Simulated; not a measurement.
# HfSi7O16: the cost of one run

Method: DFT, PBE, plane-wave PAW, default files, scalar-relativistic.

1 further run of the same task is left out (it didn't finish).

## (1) Starting point

The structure is trigonal, space group R3 (No. 146). The conventional cell has a = 10.015 Å, b = 10.015 Å, c = 12.266 Å, α = 90.00°, β = 90.00°, γ = 120.00°. Hf (site symmetry 3) is surrounded by 4 O at 1.60 to 1.61 Å. Si (site symmetry 1) is surrounded by 4 O at 1.60 to 1.61 Å. Around Si (site symmetry 3) lie 4 O at 1.60 to 1.61 Å. O (site symmetry 1) has 1 Si at 1.61 Å and 1 Hf at 1.61 Å as nearest neighbours. Around O (site symmetry 1) lie 2 Si at 1.61 Å. Only part of the 10 independent sites is listed.

Structure file:

```xyz
24
Lattice="7.0818 0.0000 0.0000 0.0000 7.0818 0.0000 0.0000 0.0000 7.0818" Properties=species:S:1:pos:R:3 pbc="T T T"
Hf    6.9258    3.6968    3.3849
Si    3.6968    3.3849    6.9258
Si    3.3849    6.9258    3.6968
Si    0.1560    0.1560    0.1560
Si    5.0759    5.5467    1.5350
Si    5.5467    1.5350    5.0759
Si    1.5350    5.0759    5.5467
Si    2.0059    2.0059    2.0059
O     6.0963    2.3827    3.8196
O     2.5554    1.1582    3.2621
O     0.9855    5.9236    6.8030
O     1.1582    3.2621    2.5554
O     6.8030    0.9855    5.9236
O     3.2621    2.5554    1.1582
O     2.3827    3.8196    6.0963
O     3.8196    6.0963    2.3827
O     1.0796    1.0796    1.0796
O     2.4613    6.0022    4.6204
O     4.6204    2.4613    6.0022
O     6.0022    4.6204    2.4613
O     4.5264    4.6990    0.2787
O     0.2787    4.5264    4.6990
O     4.6990    0.2787    4.5264
O     5.9236    6.8030    0.9855
```

Atom 1 of the input is the impurity.

## (2) First run, atoms as given

Contents of input.yaml:

```yaml
crystal:
  lattice:
    - [7.08175196, 0.0, 0.0]
    - [0.0, 7.08175196, 0.0]
    - [0.0, 0.0, 7.08175196]
  atoms:
    - { symbol: Hf, position: [0.97797639, 0.52202361, 0.47797639] }
    - { symbol: Si, position: [0.52202361, 0.47797639, 0.97797639] }
    - { symbol: Si, position: [0.47797639, 0.97797639, 0.52202361] }
    - { symbol: Si, position: [0.02202361, 0.02202361, 0.02202361] }
    - { symbol: Si, position: [0.71675728, 0.78324272, 0.21675728] }
    - { symbol: Si, position: [0.78324272, 0.21675728, 0.71675728] }
    - { symbol: Si, position: [0.21675728, 0.71675728, 0.78324272] }
    - { symbol: Si, position: [0.28324272, 0.28324272, 0.28324272] }
    - { symbol: O, position: [0.86084092, 0.33645755, 0.53935925] }
    - { symbol: O, position: [0.36084092, 0.16354245, 0.46064075] }
    - { symbol: O, position: [0.13915908, 0.83645755, 0.96064075] }
    - { symbol: O, position: [0.16354245, 0.46064075, 0.36084092] }
    - { symbol: O, position: [0.96064075, 0.13915908, 0.83645755] }
    - { symbol: O, position: [0.46064075, 0.36084092, 0.16354245] }
    - { symbol: O, position: [0.33645755, 0.53935925, 0.86084092] }
    - { symbol: O, position: [0.53935925, 0.86084092, 0.33645755] }
    - { symbol: O, position: [0.15244277, 0.15244277, 0.15244277] }
    - { symbol: O, position: [0.34755723, 0.84755723, 0.65244277] }
    - { symbol: O, position: [0.65244277, 0.34755723, 0.84755723] }
    - { symbol: O, position: [0.84755723, 0.65244277, 0.34755723] }
    - { symbol: O, position: [0.63915908, 0.66354245, 0.03935925] }
    - { symbol: O, position: [0.03935925, 0.63915908, 0.66354245] }
    - { symbol: O, position: [0.66354245, 0.03935925, 0.63915908] }
    - { symbol: O, position: [0.83645755, 0.96064075, 0.13915908] }
kpoints:
  mp_grid: { grid: [3, 3, 3] }
scf:
  occupations: { method: fermi_dirac, width: 0.01 }
hamiltonian:
  xc: pbe
  pseudopotentials: { kind: paw }
output:
  forces: true
  stress: true
  populations: true
  efg:
    quadrupole_moments_barn: { Hf: 3.365, O: -0.02558 }
    contact_densities: true
```

On the command line:

```
$ dft run input.yaml --threads 1 --pin off --max-ram 2560MiB --backend cpu --events-out ev --progress --plain --runs-dir out
```

Q: Estimate wall time and peak memory on 1 thread of Arm Neoverse V1, shared host.

About 43 s, with a peak of 0.64 GiB.
